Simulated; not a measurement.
# Lanthanum, hcp: r²SCAN0 at the r²SCAN geometry

How do the levels change when part of the exchange is made exact, and what does it cost? Spin polarisation is left out. The cell comes from an earlier r²SCAN relaxation. Exact exchange is dear, so the k-mesh is coarse, and r²SCAN is run on the same mesh for comparison.

Method: DFT, plane waves (500 eV) with PBE-made PAW files, scalar-relativistic; functionals as named at each step.

**1. The system as given**

The structure is hexagonal, space group P6_3/mmc (No. 194). Conventional cell: a = 3.825 Å, b = 3.825 Å, c = 6.041 Å, α = 90.00°, β = 90.00°, γ = 120.00°. La (site symmetry -6m2) is surrounded by 12 La at 3.74 to 3.82 Å.

Structure file:

```xyz
2
Lattice="3.8248 0.0000 0.0000 -1.9124 3.3124 0.0000 0.0000 0.0000 6.0410" Properties=species:S:1:pos:R:3 pbc="T T T"
La    0.0000    2.2082    1.5103
La    1.9124    1.1041    4.5308
```

**2. r²SCAN on the coarse mesh**

The run with r²SCAN.

Contents of input.yaml:

```yaml
crystal:
  lattice:
    - [3.8247736334, 0.0, 0.0]
    - [-1.9123868167, 3.3123511303, 0.0]
    - [0.0, 0.0, 6.0410110518]
  atoms:
    - { symbol: La, position: [0.3333333333, 0.6666666667, 0.25] }
    - { symbol: La, position: [0.6666666667, 0.3333333333, 0.75] }
hamiltonian:
  xc: r2scan
  pseudopotentials:
    kind: paw
    paw:
      La: "pseudopotentials/La.paw"
basis:
  ecutwfc: 500
  fft_grid_basis: typed
kpoints:
  mp_grid: { grid: [5, 5, 3], shift: [0, 0, 0] }
magnetization:
  spin_polarized: false
scf:
  occupations: { method: fermi_dirac, width: 0.1 }
output:
  write_density: true
  write_potential: true
  elf: true
  volumetric_format: npy
```

On the command line:

```bash
dft run input.yaml --threads 4 --pin off --max-ram 8192MiB --backend cpu --events-out ev --progress --plain --runs-dir out
```

What it wrote:

```text
Warning: RAYON_NUM_THREADS=4 ignored (pool sized by the plan → 4); use --threads N
Engine: dft, x86_64-unknown-linux-gnu
Pseudopotentials: kind: paw
Pseudopotential: La, paw, valence charge 11, recommended cutoff 500 eV (meta_gga), <dir>
Functional definition: r2SCAN
  parameter k0 = 0.174
  parameter k1 = 0.065
  parameter a1 = 4.9479
  exchange = r2scan_x(k0 = k0, k1 = k1, a1 = a1)
  correlation = r2scan_c
Crystal: 2 atoms, lattice volume = 76.534 Å³
Basis set: ecut = 500 eV, 1925 PW (Γ), exchange–correlation on 120×120×180 points (64 copies of the dense FFT grid, shifted against one another)
Bands: 15, of which v1, the nominal top of the filled ones, is band 11 counted from 1 (10 counted from 0)
Symmetry: 24 space group operations
Space group: P63/mmc (ITA 194), of the structure as read, at distance tolerance 4.2e-5 Å
k-points: 10 of 75
Non-local potential: La, projectors of the file, l = 0: 3, l = 1: 2, l = 2: 2, l = 3: 3
PAW form: soft (Blöchl's): semilocal exchange-correlation on the pseudo side does not see the compensation charge
PAW frozen core: La, regenerated for the run's functional (the file was generated under x = pbe(κ = 0.804, μ = 0.2195149727645171), c = pbe(β = 0.06672455060314922))
PAW one-centre angular grid: La, 974 points (default); XC on 160 Gauss nodes
Initial density: superposition of atomic densities (neutral atoms: chi_scale 0, normalization atom), corrected by the library's trained network
Initial wavefunctions: pseudopotential atomic-orbital guess
Functional: x = r2scan, c = r2scan; τ floored in thin density (d = 2e-4 eV/Å³)
SCF iter   1: F=—  HF=-12529.256119 eV  |F-HF|=—  |Δ(HF+E_count)|=         —  Δρ=8.28e-3  dr2=5.64e-2  dr2_τ=4.50e-3  ethr=1.77e-3  ⟨swp⟩=6.9  Hψ=875  notcnv=0
preconditioner: auto → Kerker (q_TF=auto, 2.216 Å⁻¹)  [metal: Δε(μ)=0.209 eV  Ē_g=12.924 eV  σ=0.100 eV  W_gap=0.48  n_scr=22 (ndim 8)  ℏωp=18.0 eV  f_vac=0.000  D(μ)=3.25/eV (n_scr^D=22)]
SCF iter   2: F=—  HF=-12529.373296 eV  |F-HF|=—  |Δ(HF+E_count)|=   1.17e-1  Δρ=4.30e-3  dr2=1.46e-2  dr2_τ=7.09e-4  ethr=2.56e-4  ⟨swp⟩=3.1  Hψ=387  notcnv=0
SCF iter   3: F=—  HF=-12529.371519 eV  |F-HF|=—  |Δ(HF+E_count)|=   1.78e-3  Δρ=7.31e-4  dr2=4.48e-4  dr2_τ=2.42e-5  ethr=6.63e-5  ⟨swp⟩=3.1  Hψ=313  notcnv=0
SCF iter   4: F=—  HF=-12529.372081 eV  |F-HF|=—  |Δ(HF+E_count)|=   5.61e-4  Δρ=2.88e-4  dr2=6.82e-5  dr2_τ=8.73e-7  ethr=2.04e-6  ⟨swp⟩=2.0  Hψ=264  notcnv=0
SCF iter   5: F=—  HF=-12529.372123 eV  |F-HF|=—  |Δ(HF+E_count)|=   4.27e-5  Δρ=1.05e-4  dr2=8.47e-6  dr2_τ=9.28e-8  ethr=3.10e-7  ⟨swp⟩=2.9  Hψ=273  notcnv=0
SCF iter   6: F=—  HF=-12529.372133 eV  |F-HF|=—  |Δ(HF+E_count)|=   9.84e-6  Δρ=3.25e-5  dr2=7.98e-7  dr2_τ=1.07e-8  ethr=3.85e-8  ⟨swp⟩=3.0  Hψ=282  notcnv=0
SCF iter   7: F=-12529.372134 eV  HF=-12529.372134 eV  |F-HF|=2.08e-9  |Δ(HF+E_count)|=   9.29e-7  Δρ=4.91e-6  dr2=2.82e-8  dr2_τ=4.03e-10  ethr=4.55e-10  ⟨swp⟩=6.9  Hψ=742  notcnv=0
SCF 1 converged in 7 iterations: F = -12529.372134 eV  dr2 = 2.82e-8
SCF converged after 7 iterations
Free energy (F): -12529.372134 eV
Harris-Foulkes:  -12529.372134 eV  (|F-HF|=2.08e-9)
Internal energy: -12529.261718 eV  (E = F + TS)
E sigma→0 (E₀):  -12529.316926 eV
Entropy (-TS):   -0.110416 eV (-55.208 meV/atom)
Fermi energy:    10.727371 eV
--- Per-component energies (eV) ---
  E_band       = -111.179098
  E_kinetic    = 384.397312
  E_local      = -684.616405  (includes V_loc(G=0)·N_el)
  E_nonlocal   = 185.883009
  E_hartree    = 214.984209
  E_xc         = -263.221377
  E_vxc        = -319.704520  (∫ρ·V_xc dr)
  E_paw        = -10873.753786  (= ΣΔE_a)
  E_vpaw       = -123.718851  (= ΣTr[D̂ρ^β])
  E_aug_tail   = 0.000000  (compensation charges beyond the density's cutoff)
  E_vtau       = 16.615407  (kinetic-family band-sum trace: ∫τ·v_τ [+ j·A + Jᵃ·Aᵃ] dr)
  E_ewald      = -1493.071704
  E_core_change = 0.137025  (= ΣΔE_core)
  E_smearing   = -0.110416  (= −TS)
  E_closure    = -0.000000  (closes the sum)
  Σ components = -12529.372134   (vs F -12529.372134, Δ=0.00e0)
--- Band table (eV; the first three rows and the last of 10) ---
  k-point 0: bands = ["-23.3081", "-23.0919", "-7.2583", "-6.1086", "-6.1086", "-5.9144", "-5.9144", "-5.8439", "7.4237", "8.9316", "12.0914", "12.1431", "12.1431", "12.5037", "12.6006"]
  k-point 1: bands = ["-23.2554", "-23.1473", "-6.9359", "-6.2332", "-6.0608", "-6.0608", "-5.9637", "-5.9637", "8.2157", "9.0609", "11.6251", "11.7402", "12.0995", "12.0995", "12.3450"]
  k-point 2: bands = ["-23.2525", "-23.0717", "-7.1023", "-6.4522", "-6.2560", "-6.2167", "-5.9561", "-5.9208", "8.3544", "9.6039", "10.9646", "11.2356", "11.9580", "12.2278", "12.4082"]
  k-point 9: bands = ["-23.0910", "-23.0690", "-7.0664", "-6.9671", "-6.6113", "-6.4126", "-6.2112", "-6.0925", "9.4239", "10.0863", "10.4348", "10.8560", "11.3280", "12.0713", "12.6102"]
```

It took 0.61 s on 4 threads of Intel Xeon 6975P-C (Granite Rapids), shared host; peak memory 0.52 GiB.

Density in a lattice plane of the grid's cell (edges 3.82 and 6.04 Å, at 0.333 of the third edge), which holds La.

Ten even steps from ' ' (0.08 e/Å³) to '@' (1.62 e/Å³):
```
                  ....::....    
              ..::==++**++--..  
            ..--**%%@@@@@@##==..
..          ::++@@@@@@%%@@@@##--
..          ::**@@@@%%%%%%@@##==
..          ::++@@@@@@%%@@@@##--
            ..--**@@@@@@@@##==..
              ..--==****++--..  
                  ..........    
                                
                                
                                
  ........                      
....::::::..                    
..::::::::..                    
....::::::..                    
  ........                      
                                
                                
                                
```
Columns run along the first of these edges and rows up along the second, over one cell in 16 and 20 even steps from the bottom left corner. Atoms in the plane (fractional): La at (0.67, 0.75).

ELF in the same plane.

Ten even steps from ' ' (0.02) to '@' (0.82):
```
..::--==--::....--==****++--::..
..::----::..::==##@@@@@@@@%%++::
::..::::....==%%@@@@@@%%@@@@%%++
--........::**@@@@##--::++@@@@%%
==........--##@@@@==    ::%%@@%%
--........::**@@@@**--::++@@@@##
::..::::....==%%@@@@@@@@@@@@%%++
..::----::..::==##@@@@@@@@%%++::
..::====--::....--==++**++--::..
::::----::::......::::::::::....
..............::----====----::::
....::::::....::--++****++==::..
::--======::....--++****++--::..
--++**##**==::..::==****++--..::
==**####**++--::::==++**==::..::
--++**##**==::..::==****++--..::
::--======::::..--++****++--::..
....::::::....::--++****++==::..
..............::----====----::::
::::----::::......::::::::......
```
Columns run along the first of these edges and rows up along the second, over one cell in 16 and 20 even steps from the bottom left corner. Atoms in the plane (fractional): La at (0.67, 0.75).

Both are smooth fields of the valence electrons: close to the nuclei they are not physical.

Maxima of ELF outside the ion cores: 0.76 between the atoms, 2.7 Å from La.

**3. r²SCAN0 on the coarse mesh**

The run with r²SCAN0.

input.yaml: that of step 2 with these lines changed.

```diff
@@ -9,3 +9,3 @@
 hamiltonian:
-  xc: r2scan
+  xc: r2scan0
   pseudopotentials:
@@ -23,6 +23 @@
   occupations: { method: fermi_dirac, width: 0.1 }
-output:
-  write_density: true
-  write_potential: true
-  elf: true
-  volumetric_format: npy
```

On the command line:

```bash
dft run input.yaml --threads 4 --pin off --max-ram 8192MiB --backend cpu --events-out ev --progress --plain --runs-dir out
```

What it wrote:

```text
Warning: RAYON_NUM_THREADS=4 ignored (pool sized by the plan → 4); use --threads N
[... 3 set-up lines as earlier in the session ...]
Functional definition: r2SCAN0
  parameter a = 0.25
[... 3 set-up lines as earlier in the session ...]
  exchange = (1 - a)*r2scan_x(k0 = k0, k1 = k1, a1 = a1) + a*exact_x
[... 1 set-up line as earlier in the session ...]
Crystal: 2 atoms, lattice volume = 76.534 Å³
Basis set: ecut = 500 eV, 1925 PW (Γ), exchange–correlation on 120×120×180 points (64 copies of the dense FFT grid, shifted against one another)
Bands: 15, of which v1, the nominal top of the filled ones, is band 11 counted from 1 (10 counted from 0)
[... 2 set-up lines as earlier in the session ...]
k-points: 10 of 75
[... 2 set-up lines as earlier in the session ...]
PAW frozen core: La, regenerated for the run's functional, and the local potential with it (the file was generated under x = pbe(κ = 0.804, μ = 0.2195149727645171), c = pbe(β = 0.06672455060314922))
[... 3 set-up lines as earlier in the session ...]
Functional: x = r2scan, c = r2scan; τ floored in thin density (d = 2e-4 eV/Å³), warm-up for x = 0.75 r2scan + 0.25 exact, c = r2scan; τ floored in thin density (d = 2e-4 eV/Å³)
SCF iter   1: F=—  HF=-12529.262119 eV  |F-HF|=—  |Δ(HF+E_count)|=         —  Δρ=8.48e-3  dr2=6.03e-2  dr2_τ=4.45e-3  ethr=1.77e-3  ⟨swp⟩=7.5  Hψ=927  notcnv=0
preconditioner: auto → Kerker (q_TF=auto, 2.216 Å⁻¹)  [metal: Δε(μ)=0.209 eV  Ē_g=12.933 eV  σ=0.100 eV  W_gap=0.48  n_scr=22 (ndim 8)  ℏωp=18.0 eV  f_vac=0.000  D(μ)=3.24/eV (n_scr^D=22)]
SCF iter   2: F=—  HF=-12529.379964 eV  |F-HF|=—  |Δ(HF+E_count)|=   1.18e-1  Δρ=4.68e-3  dr2=1.77e-2  dr2_τ=6.95e-4  ethr=2.74e-4  ⟨swp⟩=6.8  Hψ=560  notcnv=0  defer=14
iter 3 solved again at ethr=1.31e-6 eV; its pass at ethr=8.06e-5 eV (dr2=2.88e-4 eV) is discarded
SCF iter   3: F=—  HF=-12529.378107 eV  |F-HF|=—  |Δ(HF+E_count)|=   1.86e-3  Δρ=7.75e-4  dr2=3.52e-4  dr2_τ=3.39e-5  ethr=1.31e-6  ⟨swp⟩=7.2  Hψ=1114  notcnv=0  defer=1
eigensolver tolerance schedule calibrated: the retry pair's looser diagonalisation under-reported the residual by θ = 0.18 (0.10/decade); ethr = c·dr2/N_el runs at the constant in force after the calibration composes with the one it found (an armed cap, an earlier calibration), c = 9.9e-2
SCF iter   4: F=—  HF=-12529.378660 eV  |F-HF|=—  |Δ(HF+E_count)|=   5.53e-4  Δρ=3.68e-4  dr2=1.23e-4  dr2_τ=1.47e-6  ethr=1.31e-6  ⟨swp⟩=6.4  Hψ=473  notcnv=0
SCF iter   5: F=—  HF=-12529.378730 eV  |F-HF|=—  |Δ(HF+E_count)|=   6.97e-5  Δρ=1.35e-4  dr2=1.50e-5  dr2_τ=2.41e-7  ethr=5.53e-7  ⟨swp⟩=5.4  Hψ=353  notcnv=0  defer=1
SCF iter   6: F=—  HF=-12529.378748 eV  |F-HF|=—  |Δ(HF+E_count)|=   1.81e-5  Δρ=4.21e-5  dr2=1.35e-6  dr2_τ=2.09e-8  ethr=6.74e-8  ⟨swp⟩=6.3  Hψ=529  notcnv=0  defer=1
SCF iter   7: F=—  HF=-12529.378749 eV  |F-HF|=—  |Δ(HF+E_count)|=   9.98e-7  Δρ=1.39e-5  dr2=1.56e-7  dr2_τ=2.36e-9  ethr=6.09e-9  ⟨swp⟩=6.1  Hψ=404  notcnv=0
SCF iter   8: F=—  HF=-12529.378749 eV  |F-HF|=—  |Δ(HF+E_count)|=   2.39e-7  Δρ=3.96e-6  dr2=1.21e-8  dr2_τ=1.23e-10  ethr=7.01e-10  ⟨swp⟩=6.4  Hψ=493  notcnv=0
SCF iter   9: F=—  HF=-12529.378749 eV  |F-HF|=—  |Δ(HF+E_count)|=   1.91e-9  Δρ=1.48e-6  dr2=1.25e-9  dr2_τ=3.02e-11  ethr=5.46e-11  ⟨swp⟩=7.3  Hψ=517  notcnv=0  defer=1
SCF iter  10: F=-12529.378749 eV  HF=-12529.378749 eV  |F-HF|=1.46e-11  |Δ(HF+E_count)|=   1.81e-9  Δρ=3.24e-7  dr2=5.52e-11  dr2_τ=1.47e-12  ethr=5.64e-12  ⟨swp⟩=5.8  Hψ=453  notcnv=0  defer=1
SCF 1 converged in 10 iterations: F = -12529.378749 eV  dr2 = 5.52e-11
Initial density: handed on by an earlier stage of this run
Initial wavefunctions: those handed on with the density
Functional: x = 0.75 r2scan + 0.25 exact, c = r2scan; τ floored in thin density (d = 2e-4 eV/Å³)
Frozen-core exchange: fock
iter 1 solved again at ethr=1.72e-5 eV; its pass at ethr=1.00e-1 eV (dr2=3.83e-3 eV) is discarded
SCF iter   1: F=—  HF=-12528.889782 eV  |F-HF|=—  |Δ(HF+E_count)|=         —  Δρ=3.86e-3  dr2=2.74e-2  dr2_τ=4.92e-4  ethr=1.72e-5  ⟨swp⟩=12.9  Hψ=1095  notcnv=0
eigensolver tolerance schedule calibrated: the retry pair's looser diagonalisation under-reported the residual by θ = 0.82 (0.22/decade); ethr = c·dr2/N_el runs at the constant in force after the calibration composes with the one it found (an armed cap, an earlier calibration), c = 2.1e-2
preconditioner: auto → none  [insulator: Δε(μ)=0.387 eV  Ē_g=3.312 eV  σ=0.100 eV  W_gap=0.71  n_scr=22 (ndim 8)  ℏωp=10.4 eV  f_vac=0.000  D(μ)=1.16/eV (n_scr^D=2)]
SCF iter   2: F=—  HF=-12528.911613 eV  |F-HF|=—  |Δ(HF+E_count)|=   2.18e-2  Δρ=1.30e-3  dr2=3.42e-3  dr2_τ=2.21e-4  ethr=1.72e-5  ⟨swp⟩=5.5  Hψ=542  notcnv=0  defer=6
SCF iter   3: F=—  HF=-12528.915065 eV  |F-HF|=—  |Δ(HF+E_count)|=   3.45e-3  Δρ=5.80e-4  dr2=3.70e-4  dr2_τ=9.71e-6  ethr=1.63e-6  ⟨swp⟩=6.3  Hψ=653  notcnv=0  defer=2
SCF iter   4: F=-12528.915905 eV  HF=-12528.915904 eV  |F-HF|=5.86e-7  |Δ(HF+E_count)|=   8.39e-4  Δρ=6.32e-5  dr2=7.31e-6  dr2_τ=8.70e-8  ethr=1.19e-7  ⟨swp⟩=7.1  Hψ=704  notcnv=0  defer=3
SCF 2 stopped early in 4 iterations: F = -12528.915905 eV  dr2 = 7.31e-6
hybrid outer 1: dexx = +4.557e-2 eV, tail = 6.02e-5 eV
Frozen-core exchange: fock
SCF iter   1: F=—  HF=-12528.914845 eV  |F-HF|=—  |Δ(HF+E_count)|=         —  Δρ=2.43e-5  dr2=8.24e-7  dr2_τ=1.19e-8  ethr=1.37e-6  ⟨swp⟩=8.4  Hψ=499  notcnv=0
preconditioner: auto → none  [insulator: Δε(μ)=0.473 eV  Ē_g=3.253 eV  σ=0.100 eV  W_gap=0.73  n_scr=22 (ndim 8)  ℏωp=10.4 eV  f_vac=0.000  D(μ)=0.85/eV (n_scr^D=2)]
SCF iter   2: F=—  HF=-12528.914851 eV  |F-HF|=—  |Δ(HF+E_count)|=   5.33e-6  Δρ=1.85e-5  dr2=2.58e-7  dr2_τ=1.31e-8  ethr=1.63e-9  ⟨swp⟩=8.0  Hψ=723  notcnv=0  defer=5
iter 3 solved again at ethr=5.01e-11 eV; its pass at ethr=8.47e-10 eV (dr2=1.10e-8 eV) is discarded
SCF iter   3: F=-12528.914852 eV  HF=-12528.914852 eV  |F-HF|=6.57e-9  |Δ(HF+E_count)|=   7.38e-7  Δρ=3.39e-6  dr2=1.76e-8  dr2_τ=2.52e-9  ethr=5.01e-11  ⟨swp⟩=5.3  Hψ=963  notcnv=0  defer=11
SCF 3 converged in 3 iterations: F = -12528.914852 eV  dr2 = 1.76e-8
hybrid outer 2: dexx = +4.877e-6 eV, tail = 5.16e-8 eV, Δε = 3.63e-3 eV (about 1.41e-4 eV left of the loop's levels)
hybrid SCF converged: 2 outer / 7 inner (+10 warm-up), last move |dexx| = 4.88e-6 eV, tail = 5.16e-8 eV
Stability not checked: this state was not tested for a lower state beside it, because the functional holds exact exchange (a hybrid, or Hartree-Fock), whose exchange loop this test does not read (fock_operator; see scf.lower_state_search)
Free energy (F): -12528.914852 eV
Frozen-core exchange: fock
Harris-Foulkes:  -12528.914852 eV  (|F-HF|=6.57e-9)
Internal energy: -12528.883525 eV  (E = F + TS)
E sigma→0 (E₀):  -12528.899188 eV
Entropy (-TS):   -0.031327 eV (-15.663 meV/atom)
Fermi energy:    10.845493 eV
--- Per-component energies (eV) ---
  E_band       = -146.092781
  E_kinetic    = 383.608643
  E_local      = -679.066017  (includes V_loc(G=0)·N_el)
  E_nonlocal   = 183.328007
  E_hartree    = 211.933086
  E_xc         = -205.474802
  E_vxc        = -244.915947  (∫ρ·V_xc dr)
  E_exx        = -51.076172  (= α·E_x^exact, valence–valence)
  E_paw        = -10878.903777  (= ΣΔE_a)
  E_vpaw       = -121.717872  (= ΣTr[D̂ρ^β])
  E_aug_tail   = 0.000000  (compensation charges beyond the density's cutoff)
  E_vtau       = 10.954591  (kinetic-family band-sum trace: ∫τ·v_τ [+ j·A + Jᵃ·Aᵃ] dr)
  E_ewald      = -1493.071704
  E_core_change = -0.160789  (= ΣΔE_core)
  E_smearing   = -0.031327  (= −TS)
  E_closure    = -0.000000  (closes the sum)
  Σ components = -12528.914852   (vs F -12528.914852, Δ=0.00e0)
--- Band table (eV; the first three rows and the last of 10) ---
  k-point 0: bands = ["-26.1029", "-25.8668", "-9.1045", "-7.8304", "-7.8304", "-7.6273", "-7.6273", "-7.5448", "6.3894", "8.2883", "12.9168", "12.9168", "13.1761", "13.5629"]
  k-point 1: bands = ["-26.0455", "-25.9273", "-8.7534", "-7.9795", "-7.7805", "-7.7805", "-7.6799", "-7.6799", "7.3217", "8.4326", "12.2066", "12.3797", "12.7908", "12.7908"]
  k-point 2: bands = ["-26.0426", "-25.8453", "-8.9310", "-8.2138", "-8.0061", "-7.9500", "-7.6705", "-7.6283", "7.4668", "9.1070", "11.4258", "11.6170", "12.8099", "13.4362"]
  k-point 9: bands = ["-25.8664", "-25.8424", "-8.8911", "-8.7813", "-8.3859", "-8.1641", "-7.9404", "-7.8139", "8.9188", "9.6937", "10.2447", "11.2118", "11.8249", "12.7460"]
  guard bands above this table: 1 of the run's 15 bands, where the rule asks 2: the bands that hold charge and the lowest empty level above them stay in the table. The solve was not asked for them (output.publish_guard_bands: true or output.eigenvalues: true publishes all)
```

Wall time 5.6 s (4 threads of Intel Xeon 6975P-C (Granite Rapids), shared host); peak memory 1.6 GiB.

**4. Side by side**

```
functional               gap on the mesh  Fermi energy (eV)  SCF cycles  exchange loops  CPU time
    r²SCAN  none (levels filled in part)             10.727           7               -     1.7 s
   r²SCAN0  none (levels filled in part)             10.845          17               2      18 s
```

**5. Results**

| quantity | value |
| --- | --- |
| r²SCAN: gap | none (levels filled in part) |
| r²SCAN0: gap | none (levels filled in part) |
| r²SCAN0: SCF cycles, exchange loops | 17, 2 |
| r²SCAN0: CPU time over that of r²SCAN | 10 |
| r²SCAN0: relative to dhcp | +19 meV/atom |

In words: Both r²SCAN and r²SCAN0 leave levels filled in part. r²SCAN0 cost 10 times the CPU time of r²SCAN. r²SCAN0 needed 2 outer loops of the exchange operator. To compare with dense-mesh energies, the change of r²SCAN from this mesh and smearing to its dense run (+10.4 meV/atom, from a run not shown) is added. Under r²SCAN0 it lies 19 meV/atom above dhcp (computed apart in the same way); on such meshes a few tens of meV are uncertain for metals. The total energies in the logs cannot be compared from one functional to another.
